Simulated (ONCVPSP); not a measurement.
# Es, ONCV: a sweep of the scale of all radii, part 2 of 3

One potential is built and tested. Then the scale of all radii is changed, to learn what it costs or gains.

ONCVPSP 4.0.1; first potential revPBE, scalar-relativistic. Step numbers count through all parts.

### Step 6. Changed: scale of all radii = 1.09

Input file Es.dat:

```
# ATOM AND REFERENCE CONFIGURATION
# atsym  z   nc   nv     iexc    psfile
  Es 99.00   13    4  -102130      upf
#
#   n    l    f
    1    0    2.00
    2    0    2.00
    2    1    6.00
    3    0    2.00
    3    1    6.00
    3    2   10.00
    4    0    2.00
    4    1    6.00
    4    2   10.00
    4    3   14.00
    5    0    2.00
    5    1    6.00
    5    2   10.00
    5    3   11.00
    6    0    2.00
    6    1    6.00
    7    0    2.00
#
# PSEUDOPOTENTIAL AND OPTIMIZATION
# lmax
    3
#
#   l,   rc,      ep,       ncon, nbas, qcut
    0    2.18    0.00    4    7    6.60
    1    1.66    0.00    5    8    4.10
    2    1.70    0.22    4    7    4.80
    3    1.46    0.00    4    9   10.80
#
# LOCAL POTENTIAL
# lloc, lpopt,  rc(5),   dvloc0
    4    5    1.16   -1.00
#
# VANDERBILT-KLEINMAN-BYLANDER PROJECTORs
# l, nproj, debl
    0    2    3.50
    1    2    2.30
    2    1    2.80
    3    2    3.40
#
# MODEL CORE CHARGE
# icmod, fcfact, rcfact
    3    4.25    1.45
#
# LOG DERIVATIVE ANALYSIS
# epsh1, epsh2, depsh
   -4.00    5.00    0.02
#
# OUTPUT GRID
# rlmax, drl
    6.00    0.01
#
# TEST CONFIGURATIONS
# ncnf
    4
# nvcnf
#   n    l    f
    4
    5    3   11.00
    6    0    2.00
    6    1    6.00
    7    0    1.00
#
    4
    5    3   11.00
    6    0    2.00
    6    1    6.00
    7    0    0.00
#
    4
    5    3   10.00
    6    0    2.00
    6    1    6.00
    7    0    0.00
#
    4
    5    3   11.00
    6    0    2.00
    6    1    5.00
    7    0    2.00
#
```

Run with:

```sh
$ oncvpsp.x < Es.dat > Es.out
```

Output in Es.out (without the consistency checks and plot data):

```text
ONCVPSP  (Optimized Norm-Conservinng Vanderbilt PSeudopotential)
scalar-relativistic version 4.0.1

[... all-electron levels as in step 2 ...]

Begin loop to  construct optimized pseudo wave functions
and semi-local pseudopoentials for all angular momenta

Calculating optimized projector #   1

 for l=   0

    Fraction of norm inside rc  0.972632
    Optimizing pswf for qcut=   6.59 a_B^-1,  ecut=  21.72 Ha
    Residual kinetic energy error=  1.67D-07 Ha

    Energy error per electron        Cutoff
         Ha          eV             Ha
         0.01000     0.27211        9.84
         0.00100     0.02721       13.21
         0.00010     0.00272       15.85
         0.00001     0.00027       18.08

Calculating optimized projector #   2

 for l=   0

    Fraction of norm inside rc  0.072770
    Optimizing pswf for qcut=   6.59 a_B^-1,  ecut=  21.72 Ha
    Residual kinetic energy error=  1.55D-07 Ha

    Energy error per electron        Cutoff
         Ha          eV             Ha
         0.01000     0.27211        7.29
         0.00100     0.02721       12.17
         0.00010     0.00272       15.50
         0.00001     0.00027       18.12

   Wellstate for l =  1  n =  8
     eigenvalue =   1.3995
     asymptotic potential =   1.8995
     half-point radius =  4.3423

Calculating optimized projector #   1

 for l=   1

    Fraction of norm inside rc  0.571618
    Optimizing pswf for qcut=   4.10 a_B^-1,  ecut=   8.41 Ha
    Residual kinetic energy error=  3.94D-02 Ha

    Energy error per electron        Cutoff
         Ha          eV             Ha
         0.01000     0.27211       24.03
         0.00100     0.02721       59.54
         0.00010     0.00272       70.62
         0.00001     0.00027       78.23

Calculating optimized projector #   2

 for l=   1

    Fraction of norm inside rc  0.071170
    Optimizing pswf for qcut=   4.10 a_B^-1,  ecut=   8.41 Ha
    Residual kinetic energy error=  1.82D-02 Ha

    Energy error per electron        Cutoff
         Ha          eV             Ha
         0.01000     0.27211       10.87
         0.00100     0.02721       31.11
         0.00010     0.00272       82.35
         0.00001     0.00027       97.06

WARNING wellstate: moderately localized bound state found for n= 6 l=  2
WARNING scattering state with energy  0.05000000
WARNING will be used for the first projector

   Wellstate for l =  2  n =  6
     eigenvalue =   0.0500
     asymptotic potential =   0.5500
     half-point radius =  4.8838

Calculating optimized projector #   1

 for l=   2

    Fraction of norm inside rc  0.159719
    Optimizing pswf for qcut=   4.79 a_B^-1,  ecut=  11.47 Ha
    Residual kinetic energy error=  1.51D-04 Ha

    Energy error per electron        Cutoff
         Ha          eV             Ha
         0.01000     0.27211        4.56
         0.00100     0.02721        6.15
         0.00010     0.00272       18.56
         0.00001     0.00027       57.80

   Wellstate for l =  3  n =  7
     eigenvalue =   3.2345
     asymptotic potential =   3.7345
     half-point radius =  3.0955

Calculating optimized projector #   1

 for l=   3

    Fraction of norm inside rc  0.777822
    Optimizing pswf for qcut=  10.81 a_B^-1,  ecut=  58.43 Ha
    Residual kinetic energy error=  3.51D-05 Ha

    Energy error per electron        Cutoff
         Ha          eV             Ha
         0.01000     0.27211       43.60
         0.00100     0.02721       50.27
         0.00010     0.00272       56.07
         0.00001     0.00027      116.19

Calculating optimized projector #   2

 for l=   3

    Fraction of norm inside rc  0.089527
    Optimizing pswf for qcut=  10.81 a_B^-1,  ecut=  58.43 Ha
    Residual kinetic energy error=  9.51D-05 Ha

    Energy error per electron        Cutoff
         Ha          eV             Ha
         0.01000     0.27211       43.53
         0.00100     0.02721       51.49
         0.00010     0.00272       58.89
         0.00001     0.00027      137.41

Construct Vanderbilt / Kleinmman-Bylander projectors

B matrix Hermiticity error, ll=   0
   1   2    2.1933E-04

  Orthonormal projector coefficients  1.5130E+01  1.5177E+00

B matrix Hermiticity error, ll=   1
   1   2   -2.8529E-04

  Orthonormal projector coefficients  1.4967E+01  3.8168E+00

B matrix Hermiticity error, ll=   3
   1   2   -7.0608E-04

  Orthonormal projector coefficients -4.0155E+00 -1.8077E+00

Model core correction analysis
  based on d2Exc/dn_idn_j

d2excae - all-electron derivatives

   -1.518470D-02   -1.455392D-02   -1.067165D-02   -1.777634D-03
   -1.455377D-02   -2.183377D-02   -1.688088D-02   -1.013623D-03
   -1.067146D-02   -1.688081D-02   -1.980285D-02   -3.068626D-03
   -1.777184D-03   -1.013318D-03   -3.067345D-03   -2.774156D-02

d2excps - pseudofunction derivatives with no core correction

   -2.604538D-02   -2.200337D-02   -1.334864D-02   -2.277757D-03
   -2.200337D-02   -2.331263D-02   -1.693936D-02   -1.217589D-03
   -1.334850D-02   -1.693917D-02   -2.040922D-02   -3.094468D-03
   -2.277324D-03   -1.217042D-03   -3.093181D-03   -2.776589D-02

rms 2nd derivative error    3.924484E-03

rmatch, rhocmatch    0.9210   19.1854

Teter function model core charge with specified parameters

d2excps - pseudofunction derivatives with core correction

   -1.699886D-02   -1.529573D-02   -1.113871D-02   -1.842160D-03
   -1.529570D-02   -1.675038D-02   -1.460427D-02   -8.370456D-04
   -1.113854D-02   -1.460413D-02   -1.911275D-02   -3.006458D-03
   -1.841709D-03   -8.367342D-04   -3.005174D-03   -2.773207D-02

rms 2nd derivative error    1.612260E-03

Pseudoatom total energy -143.530458

Diagnostic tests using Vanderbilt-Kleinman-Bylander pseudopotentials
  1 or more projectors used as specified by nproj input data

   l    rcore       rmatch      e in        delta e   norm test  slope test

   0   2.1925675   2.2591386  -2.1365209   0.0000025   1.0002136   1.0002013
   0   2.1925675   2.2591386  -0.1445953   0.0000013   1.0000249   1.0000193

   1   1.6651212   1.7156779  -0.9004521  -0.0000099   1.0000999   1.0001185
   1   1.6651212   1.7156779   1.3995480  -0.0000180   1.0007038   1.0007038

   2   1.7054452   1.7572263   0.0500000   0.0000166   1.0000044   1.0000044

   3   1.4685484   1.5131367  -0.1655167  -0.0000027   1.0002377   1.0002294
   3   1.4685484   1.5131367   3.2344833   0.0001323   1.0004751   1.0004751

 Testing for bound ghosts
   n   l    E NL Schr. Eq   E Basis Diag.   E Cutoff

       0                       -6.567620     39.77  WARNING - GHOST(-)
   1   0       -2.136518       -2.136501     39.77
   2   0       -0.144594       -0.119809     39.77

   2   1       -0.900462       -0.899913    108.95

   4   3       -0.165519       -0.163436    229.02

 Testing for highly-localized positive-energy ghosts
       l    <radius>/rc     E Basis Diag.   E Cutoff

       1        0.263872        2.303914    108.95  WARNING - GHOST(+)

       2        0.927524        0.968777     62.49  WARNING - GHOST(+)

Test configuration 0

   n   l     f        eae           eps        diff
   1   0  2.0000-5122.08155033
   2   0  2.0000 -985.62083927
   2   1  6.0000 -793.79928340
   3   0  2.0000 -254.51335557
   3   1  6.0000 -202.22947438
   3   2 10.0000 -162.35874127
   4   0  2.0000  -67.50914399
   4   1  6.0000  -50.50931772
   4   2 10.0000  -35.32110082
   4   3 14.0000  -19.86280492
   5   0  2.0000  -15.41966124
   5   1  6.0000   -9.99840822
   5   2 10.0000   -4.83054024
   5   3 11.0000   -0.16551669   -0.16551943   -2.75D-06
   6   0  2.0000   -2.13652091   -2.13651842    2.49D-06
   6   1  6.0000   -0.90045206   -0.90046196   -9.90D-06
   7   0  2.0000   -0.14459531   -0.14459399    1.31D-06

    Total energies and differences
      AE_ref= -3.38316779D+04  AE_tst= -3.38316779D+04  dif=  0.00D+00
      PS_ref= -1.43530458D+02  PS_tst= -1.43530458D+02  dif= -2.56D-13
      PSP excitation error=  2.56D-13

Test configuration 1

   n   l     f        eae           eps        diff
   1   0  2.0000-5122.32791375
   2   0  2.0000 -985.86629426
   2   1  6.0000 -794.04474972
   3   0  2.0000 -254.75802283
   3   1  6.0000 -202.47413578
   3   2 10.0000 -162.60342242
   4   0  2.0000  -67.75392369
   4   1  6.0000  -50.75411417
   4   2 10.0000  -35.56588802
   4   3 14.0000  -20.10750996
   5   0  2.0000  -15.66453540
   5   1  6.0000  -10.24348141
   5   2 10.0000   -5.07596848
   5   3 11.0000   -0.41157977   -0.41173461   -1.55D-04
   6   0  2.0000   -2.38432626   -2.38409535    2.31D-04
   6   1  6.0000   -1.14781298   -1.14770225    1.11D-04
   7   0  1.0000   -0.34227582   -0.34226084    1.50D-05

    Total energies and differences
      AE_ref= -3.38316779D+04  AE_tst= -3.38314370D+04  dif=  2.41D-01
      PS_ref= -1.43530458D+02  PS_tst= -1.43289382D+02  dif=  2.41D-01
      PSP excitation error= -1.78D-04

Test configuration 2

   n   l     f        eae           eps        diff
   1   0  2.0000-5122.61438786
   2   0  2.0000 -986.15131552
   2   1  6.0000 -794.32978176
   3   0  2.0000 -255.04182686
   3   1  6.0000 -202.75792909
   3   2 10.0000 -162.88724608
   4   0  2.0000  -68.03788763
   4   1  6.0000  -51.03809794
   4   2 10.0000  -35.84985443
   4   3 14.0000  -20.39135171
   5   0  2.0000  -15.94858422
   5   1  6.0000  -10.52779656
   5   2 10.0000   -5.36074147
   5   3 11.0000   -0.69653022   -0.69697853   -4.48D-04
   6   0  2.0000   -2.67171974   -2.67123385    4.86D-04
   6   1  6.0000   -1.43266757   -1.43232896    3.39D-04

    Total energies and differences
      AE_ref= -3.38316779D+04  AE_tst= -3.38309836D+04  dif=  6.94D-01
      PS_ref= -1.43530458D+02  PS_tst= -1.42835676D+02  dif=  6.95D-01
      PSP excitation error= -4.75D-04

Test configuration 3

   n   l     f        eae           eps        diff
   1   0  2.0000-5123.19632559
   2   0  2.0000 -986.74220529
   2   1  6.0000 -794.92030161
   3   0  2.0000 -255.64194850
   3   1  6.0000 -203.35806918
   3   2 10.0000 -163.48714639
   4   0  2.0000  -68.63646897
   4   1  6.0000  -51.63629962
   4   2 10.0000  -36.44806181
   4   3 14.0000  -20.99057222
   5   0  2.0000  -16.54419954
   5   1  6.0000  -11.11966280
   5   2 10.0000   -5.94513736
   5   3 10.0000   -1.24231506   -1.24335992   -1.04D-03
   6   0  2.0000   -3.20077192   -3.20719954   -6.43D-03
   6   1  6.0000   -1.91795009   -1.91750699    4.43D-04

    Total energies and differences
      AE_ref= -3.38316779D+04  AE_tst= -3.38300177D+04  dif=  1.66D+00
      PS_ref= -1.43530458D+02  PS_tst= -1.41870852D+02  dif=  1.66D+00
      PSP excitation error=  5.23D-04

Test configuration 4

   n   l     f        eae           eps        diff
   1   0  2.0000-5122.49751623
   2   0  2.0000 -986.02826479
   2   1  6.0000 -794.20711437
   3   0  2.0000 -254.91297153
   3   1  6.0000 -202.62907800
   3   2 10.0000 -162.75846572
   4   0  2.0000  -67.90932740
   4   1  6.0000  -50.90969772
   4   2 10.0000  -35.72141096
   4   3 14.0000  -20.26236312
   5   0  2.0000  -15.82035886
   5   1  6.0000  -10.40090327
   5   2 10.0000   -5.23559599
   5   3 11.0000   -0.56434522   -0.56411531    2.30D-04
   6   0  2.0000   -2.53874099   -2.53719896    1.54D-03
   6   1  5.0000   -1.28158101   -1.28270527   -1.12D-03
   7   0  2.0000   -0.39709042   -0.39691807    1.72D-04

    Total energies and differences
      AE_ref= -3.38316779D+04  AE_tst= -3.38305937D+04  dif=  1.08D+00
      PS_ref= -1.43530458D+02  PS_tst= -1.42443585D+02  dif=  1.09D+00
      PSP excitation error= -2.69D-03
```

It took 9.2 s on 1 thread, shared host.

The projector energies used in the d channel were 0.050 Ha; the program set a typed value aside.

Energies count from the reference configuration 5f11 6s2 6p6 7s2; the error is all-electron less pseudo.

| valence configuration | charge | ΔE all-electron (eV) | error AE − PS (meV) |
| --- | --- | --- | --- |
| 5f11 6s2 6p6 7s1 | +1 | 6.555 | -4.8 |
| 5f11 6s2 6p6 7s0 | +2 | 18.893 | -13 |
| 5f10 6s2 6p6 7s0 | +3 | 45.174 | +14 |
| 5f11 6s2 6p5 7s2 | +1 | 29.502 | -73 |

Against the first potential, the loose cutoff stays at 60 Ha, the largest test error goes from -76 to -73 meV and a bound ghost remains (s).

(Continued in part 3 of 3.)
